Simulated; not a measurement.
# Ca7Y: one candidate of a structure search, part 3 of 4

Aim: relax a trial structure of Ca7Y and see where it ends, then test the end with a random kick.

DFT PBE, scalar-relativistic, plane waves, PAW.

**7. Coarse relaxation (after the kick)**

Contents of input.yaml:

```yaml
crystal:
  lattice:
    - [4.6890928391, -5.0603455194, 0.0]
    - [4.6890928391, 5.0603455194, 0.0]
    - [-0.08182505, 0.0, 6.9049773324]
  atoms:
    - { symbol: Ca, position: [0.4482070243, 0.8188603684, 0.239441459] }
    - { symbol: Ca, position: [0.934941013, 0.5605103218, 0.2513045494] }
    - { symbol: Ca, position: [0.1811396316, 0.5517929757, 0.760558541] }
    - { symbol: Ca, position: [0.4214382897, 0.3134436689, 0.2449875149] }
    - { symbol: Ca, position: [0.4394896782, 0.065058987, 0.7486954506] }
    - { symbol: Ca, position: [0.9378678731, 0.0621321269, 0.5] }
    - { symbol: Ca, position: [0.6865563311, 0.5785617103, 0.7550124851] }
    - { symbol: "Y", position: [0.941512144, 0.058487856, 0.0] }
basis:
  ecutwfc: 420
kpoints:
  mp_grid: { grid: [4, 4, 4] }
hamiltonian:
  xc: pbe
scf:
  occupations: { method: gaussian, width: 0.1 }
  lower_state_search: "off"
output:
  forces: true
  stress: true
  eigenvalues: true
relax:
  adjacent_minimum: "off"
  f_tol: 0.04
  max_steps: 70
  cell: { stress_tol: 0.4 }
```

On the command line:

```console
$ dft run input.yaml --threads 1 --pin off --max-ram 2560MiB --backend cpu --events-out ev --progress --plain --runs-dir out
```

The log of the run:

```text
Warning: RAYON_NUM_THREADS=1 ignored (pool sized by the plan → 1); use --threads N
Engine: dft, aarch64-unknown-linux-gnu
Pseudopotentials: kind: paw
Pseudopotential: Ca, paw, valence charge 10, recommended cutoff 420 eV (normal), Ca.paw
Pseudopotential: Y, paw, valence charge 11, recommended cutoff 420 eV (normal), Y.paw
Functional definition: PBE
  parameter kappa = 0.804
  parameter beta = 0.06672455060314922
  exchange = pbe_x(kappa = kappa, mu = beta*pi^2/3)
  correlation = pbe_c(beta = beta)
Crystal: 8 atoms, lattice volume = 327.689 Å³
Basis set: ecut = 420 eV, 6445 PW (Γ), exchange–correlation on 96×96×96 points (8 copies of the dense FFT grid, shifted against one another)
Bands: 49, of which v1, the nominal top of the filled ones, is band 41 counted from 1 (40 counted from 0)
Symmetry: 2 space group operations
Space group: C2 (ITA 5), of the structure as read, at distance tolerance 6.9e-5 Å
k-points: 24 of 64 (time reversal used)
Non-local potential: Ca, projectors of the file, l = 0: 3, l = 1: 2, l = 2: 2
Non-local potential: Y, projectors of the file, l = 0: 3, l = 1: 2, l = 2: 2, l = 3: 1
PAW form: soft (Blöchl's): semilocal exchange-correlation on the pseudo side does not see the compensation charge
PAW one-centre angular grid: Ca, 110 points (default); XC on 64 Gauss nodes
PAW one-centre angular grid: Y, 590 points (default); XC on 64 Gauss nodes
Initial density: superposition of atomic densities (neutral atoms: chi_scale 0, normalization atom), corrected by the library's trained network
Initial wavefunctions: pseudopotential atomic-orbital guess
Functional: x = pbe(κ = 0.804, μ = 0.2195149727645171), c = pbe(β = 0.06672455060314922)
SCF iter   1: F=—  HF=-16565.869755 eV  |F-HF|=—  |Δ(HF+E_count)|=         —  Δρ=1.78e-3  dr2=2.54e-2  ethr=1.77e-3  ⟨swp⟩=10.5  Hψ=5330  notcnv=0
preconditioner: auto → Kerker (q_TF=auto, 2.161 Å⁻¹)  [metal: Δε(μ)=0.011 eV  Ē_g=1.933 eV  σ=0.100 eV  W_gap=0.06  n_scr=56 (ndim 8)  ℏωp=8.5 eV  f_vac=0.000  D(μ)=10.34/eV (n_scr^D=80)]
SCF iter   2: F=—  HF=-16565.875933 eV  |F-HF|=—  |Δ(HF+E_count)|=   6.18e-3  Δρ=1.07e-3  dr2=7.34e-3  ethr=3.14e-5  ⟨swp⟩=2.0  Hψ=1496  notcnv=0
SCF iter   3: F=—  HF=-16565.876086 eV  |F-HF|=—  |Δ(HF+E_count)|=   1.53e-4  Δρ=3.93e-4  dr2=1.58e-3  ethr=9.06e-6  ⟨swp⟩=2.0  Hψ=1245  notcnv=0
SCF iter   4: F=—  HF=-16565.875931 eV  |F-HF|=—  |Δ(HF+E_count)|=   1.55e-4  Δρ=9.12e-5  dr2=3.85e-5  ethr=1.95e-6  ⟨swp⟩=2.0  Hψ=1348  notcnv=0
SCF iter   5: F=—  HF=-16565.876270 eV  |F-HF|=—  |Δ(HF+E_count)|=   3.39e-4  Δρ=2.74e-5  dr2=3.33e-6  ethr=4.75e-8  ⟨swp⟩=2.2  Hψ=1968  notcnv=0
SCF iter   6: F=—  HF=-16565.876270 eV  |F-HF|=—  |Δ(HF+E_count)|=   5.41e-7  Δρ=7.53e-6  dr2=3.21e-7  ethr=4.11e-9  ⟨swp⟩=2.0  Hψ=1885  notcnv=0
SCF iter   7: F=-16565.876270 eV  HF=-16565.876270 eV  |F-HF|=6.51e-10  |Δ(HF+E_count)|=   6.97e-9  Δρ=2.00e-6  dr2=1.75e-8  ethr=1.23e-10  ⟨swp⟩=10.0  Hψ=4765  notcnv=0
SCF 1 converged in 7 iterations: F = -16565.876270 eV  dr2 = 1.75e-8
relax step   1: F+E_penalty+E_count = -16565.87627011 eV  Δ(F+E_penalty+E_count) = +0.000e0 eV  max|allowed force component| = 2.298e-2 eV/Å  Δτ_max = 0.0000 Å  P = -0.070 GPa  Ω = 327.689 Å³  (7 SCF iters, dr2 threshold 1.00e-7 eV, accepted)
Initial density: handed on by an earlier stage of this run
Initial wavefunctions: pseudopotential atomic-orbital guess (no wavefunctions were taken with the density)
iter 1 solved again at ethr=5.05e-7 eV; its pass at ethr=3.10e-3 eV (dr2=4.09e-4 eV) is discarded
SCF iter   1: F=—  HF=-16565.875942 eV  |F-HF|=—  |Δ(HF+E_count)|=         —  Δρ=2.38e-6  dr2=2.26e-8  ethr=5.05e-7  ⟨swp⟩=5.0  Hψ=8420  notcnv=0
eigensolver tolerance schedule: the retry pair's looser diagonalisation over-reported the residual by 18110.94 of it (diagonalisation noise at an unbounded share of the residual, at the tolerance the schedule requests for it); recorded, not acted on — ethr = c·dr2/N_el stays at c = 1.0e-1
preconditioner: auto → Kerker (q_TF=auto, 2.161 Å⁻¹)  [metal: Δε(μ)=0.006 eV  Ē_g=1.929 eV  σ=0.100 eV  W_gap=0.03  n_scr=56 (ndim 8)  ℏωp=8.5 eV  f_vac=0.000  D(μ)=10.28/eV (n_scr^D=80)]
SCF iter   2: F=—  HF=-16565.876270 eV  |F-HF|=—  |Δ(HF+E_count)|=   3.28e-4  Δρ=1.43e-6  dr2=1.10e-8  ethr=2.79e-11  ⟨swp⟩=4.5  Hψ=3141  notcnv=0
SCF iter   3: F=-16565.876270 eV  HF=-16565.876270 eV  |F-HF|=4.98e-10  |Δ(HF+E_count)|=  2.76e-10  Δρ=8.23e-7  dr2=4.26e-9  ethr=6.32e-12  ⟨swp⟩=3.0  Hψ=3665  notcnv=0
SCF 2 converged in 3 iterations: F = -16565.876270 eV  dr2 = 4.26e-9
relax step   2: F+E_penalty+E_count = -16565.87627012 eV  Δ(F+E_penalty+E_count) = -1.935e-9 eV  max|allowed force component| = 2.299e-2 eV/Å  Δτ_max = 0.0000 Å  P = -0.070 GPa  Ω = 327.689 Å³  stress off target by 3.01e-1 GPa  SCF on the basis re-selected at this cell (its energy is not comparable with the rows above)  (3 SCF iters)
basis re-selected at this cell: Δ(F+E_penalty+E_count) = -1.935e-9 eV, ΔP = +0.000 GPa vs the last step (what re-selecting the basis moved, of the pressure what is left beyond the Pulay correction that the steps carried, after the strain that the cell walked since its last selection, with what the two solves' SCF thresholds leave and, on support functions, any second-order correction that the steps lacked; it is no measure of the basis error at this ecutwfc). This SCF's stress stands 3.01e-1 GPa from its target on what of the cell is left free (relax.cell.stress_tol is 4.00e-1 GPa) and its largest allowed force component is 2.30e-2 eV/Å (relax.f_tol is 4.00e-2 eV/Å): within both
SCF converged after 3 iterations
Free energy (F): -16565.876270 eV
Harris-Foulkes:  -16565.876270 eV  (|F-HF|=4.98e-10)
Internal energy: -16565.824848 eV  (E = F + TS)
E sigma→0 (E₀):  -16565.850559 eV
Entropy (-TS):   -0.051422 eV (-6.428 meV/atom)
Fermi energy:    5.464118 eV
--- Per-component energies (eV) ---
  E_band       = -1361.239886
  E_kinetic    = 2232.807294
  E_local      = -6605.345809  (includes V_loc(G=0)·N_el)
  E_nonlocal   = 496.061458
  E_hartree    = 2201.626390
  E_xc         = -1123.605657
  E_vxc        = -1383.424066  (∫ρ·V_xc dr)
  E_paw        = -8833.100132  (= ΣΔE_a)
  E_vpaw       = -504.592839  (= ΣTr[D̂ρ^β])
  E_aug_tail   = -0.000040  (compensation charges beyond the density's cutoff)
  E_ewald      = -4934.268352
  E_smearing   = -0.051422  (= −TS)
  E_closure    = 0.000000  (closes the sum)
  Σ components = -16565.876270   (vs F -16565.876270, Δ=0.00e0)
--- Forces (eV/Å), atoms counted from 1 ---
  atom   1  Ca    -0.01563492    -0.00578558     0.00107055
  atom   2  Ca    -0.00015905     0.01026970    -0.02298983
  atom   3  Ca     0.01563492    -0.00578558    -0.00107055
  atom   4  Ca     0.00650537    -0.01745029    -0.01935905
  atom   5  Ca     0.00015905     0.01026970     0.02298983
  atom   6  Ca     0.00000000     0.00482581     0.00000000
  atom   7  Ca    -0.00650537    -0.01745029     0.01935905
  atom   8  Y      0.00000000     0.02110508     0.00000000
  max |Σ_I F_I| component: 1.45e-6 eV/Å
--- Stress (GPa, compression-positive) ---
        0.098932       0.000000       0.043161
        0.000000      -0.300779       0.000000
        0.043161       0.000000      -0.009111
  P = ⅓ Tr σ = -0.0703 GPa (-0.703 kbar)
--- Band table (eV; the first three rows and the last of 24) ---
  k-point 0: bands = ["-38.1676", "-36.5543", "-36.5501", "-36.5278", "-36.5278", "-36.5085", "-36.5072", "-36.3016", "-18.1629", "-18.1171", "-18.1003", "-17.7149", "-17.7027", "-17.5844", "-17.5612", "-17.5579", "-17.5508", "-17.5024", "-17.4993", "-17.4956", "-17.4938", "-17.4909", "-17.4810", "-17.4754", "-17.4736", "-17.4691", "-17.4661", "-17.4626", "-17.4554", "-17.2980", "-17.2854", "-17.2847", "1.2943", "4.0273", "4.0913", "4.2190", "4.5243", "4.6370", "4.7202", "5.3823", "5.4606", "5.4950", "5.7909", "5.7974", "5.8197", "5.8862", "5.8937", "6.0431", "6.1637"]
  k-point 1: bands = ["-38.1676", "-36.5536", "-36.5505", "-36.5278", "-36.5278", "-36.5085", "-36.5076", "-36.3016", "-18.1498", "-18.1168", "-18.1000", "-17.7155", "-17.7061", "-17.5682", "-17.5659", "-17.5628", "-17.5384", "-17.5017", "-17.4960", "-17.4946", "-17.4926", "-17.4888", "-17.4850", "-17.4841", "-17.4814", "-17.4731", "-17.4652", "-17.4624", "-17.4561", "-17.3134", "-17.2856", "-17.2847", "1.5252", "3.1890", "4.2321", "4.2495", "4.6866", "4.7596", "5.2206", "5.2769", "5.3602", "5.4826", "5.5741", "5.6188", "5.8490", "6.0292", "6.0860", "6.1308", "6.2503"]
  k-point 2: bands = ["-38.1676", "-36.5523", "-36.5514", "-36.5278", "-36.5278", "-36.5083", "-36.5081", "-36.3017", "-18.1362", "-18.1166", "-18.0997", "-17.7150", "-17.7105", "-17.5701", "-17.5675", "-17.5353", "-17.5231", "-17.5106", "-17.5051", "-17.4994", "-17.4948", "-17.4921", "-17.4912", "-17.4862", "-17.4830", "-17.4718", "-17.4640", "-17.4620", "-17.4569", "-17.3294", "-17.2857", "-17.2847", "2.1096", "2.2737", "4.4874", "4.5635", "4.7700", "4.7940", "5.0808", "5.1037", "5.1471", "5.1691", "5.6705", "5.9325", "5.9714", "5.9974", "6.0998", "6.2851", "6.2948"]
  k-point 23: bands = ["-38.1676", "-36.5441", "-36.5440", "-36.5357", "-36.5350", "-36.5085", "-36.5085", "-36.3018", "-18.1379", "-18.1148", "-18.0981", "-17.6065", "-17.6063", "-17.5998", "-17.5926", "-17.5290", "-17.5289", "-17.5228", "-17.5222", "-17.5192", "-17.5181", "-17.5063", "-17.5061", "-17.4922", "-17.4908", "-17.4874", "-17.4795", "-17.4683", "-17.4666", "-17.3250", "-17.2896", "-17.2892", "3.4597", "3.6389", "3.6892", "3.6989", "3.7458", "3.8044", "3.8460", "3.9744", "5.9447", "6.0445", "6.0625", "6.0918", "6.3068", "6.3830", "6.3974", "6.5599", "6.6207"]
--- Relaxed structure (1 steps of the walk, 1 accepted, 1 SCFs on fresh bases) ---
  F+E_penalty+E_count = -16565.87627012 eV   max|allowed force component| = 2.299e-2 eV/Å   (the final SCF, on the basis selected at the relaxed cell)
  cell:  # Å, volume = 327.6885 Å³
    - [4.6890928391, -5.0603455194, 0.0]
    - [4.6890928391, 5.0603455194, 0.0]
    - [-0.08182505, 0.0, 6.9049773324]
  atoms:
    - { symbol: Ca, position: [0.4482070242999999, 0.8188603683999999, 0.23944145899999997] }
    - { symbol: Ca, position: [0.9349410129999999, 0.5605103218000002, 0.2513045494] }
    - { symbol: Ca, position: [0.18113963159999993, 0.5517929757, 0.760558541] }
    - { symbol: Ca, position: [0.4214382897, 0.3134436689, 0.24498751489999998] }
    - { symbol: Ca, position: [0.4394896782, 0.06505898700000004, 0.7486954505999999] }
    - { symbol: Ca, position: [0.9378678730999999, 0.06213212689999997, 0.49999999999999994] }
    - { symbol: Ca, position: [0.6865563311, 0.5785617103, 0.7550124851] }
    - { symbol: Y, position: [0.9415121440000002, 0.05848785600000006, 0.0] }
```

It took 51 s on 1 thread of Arm Neoverse V2, shared host; peak memory 0.59 GiB.

The steps of the relaxation:

| step | energy from step 1 (eV/cell) | largest force component (eV/Å) | pressure (GPa) | volume (Å³) |
| --- | --- | --- | --- | --- |
| 1 | 0.0000 | 0.0230 | -0.07 | 327.69 |
| 2 | 0.0000 | 0.0230 | -0.07 | 327.69 |

Step 1 is the start. Step 2 repeats the geometry before it on a plane-wave basis chosen anew for that cell, so its energy need not be comparable with the rows above.

Lengths and angles in the start's conventional setting:

|  | before | after | change |
| --- | --- | --- | --- |
| a (Å) | 9.378 | 9.378 | 0.0 % |
| b (Å) | 10.121 | 10.121 | 0.0 % |
| c (Å) | 6.905 | 6.905 | 0.0 % |
| volume (Å³/atom) | 40.96 | 40.96 | 0.0 % |
| shortest distance (Å) | 3.431 | 3.431 | 0.0 % |
| space group (0.01 Å) | C2 | C2 | same |

Forces and stress were held to the start's 2 operations: a distortion of lower symmetry was not tested.

[end of part 3 of 4]
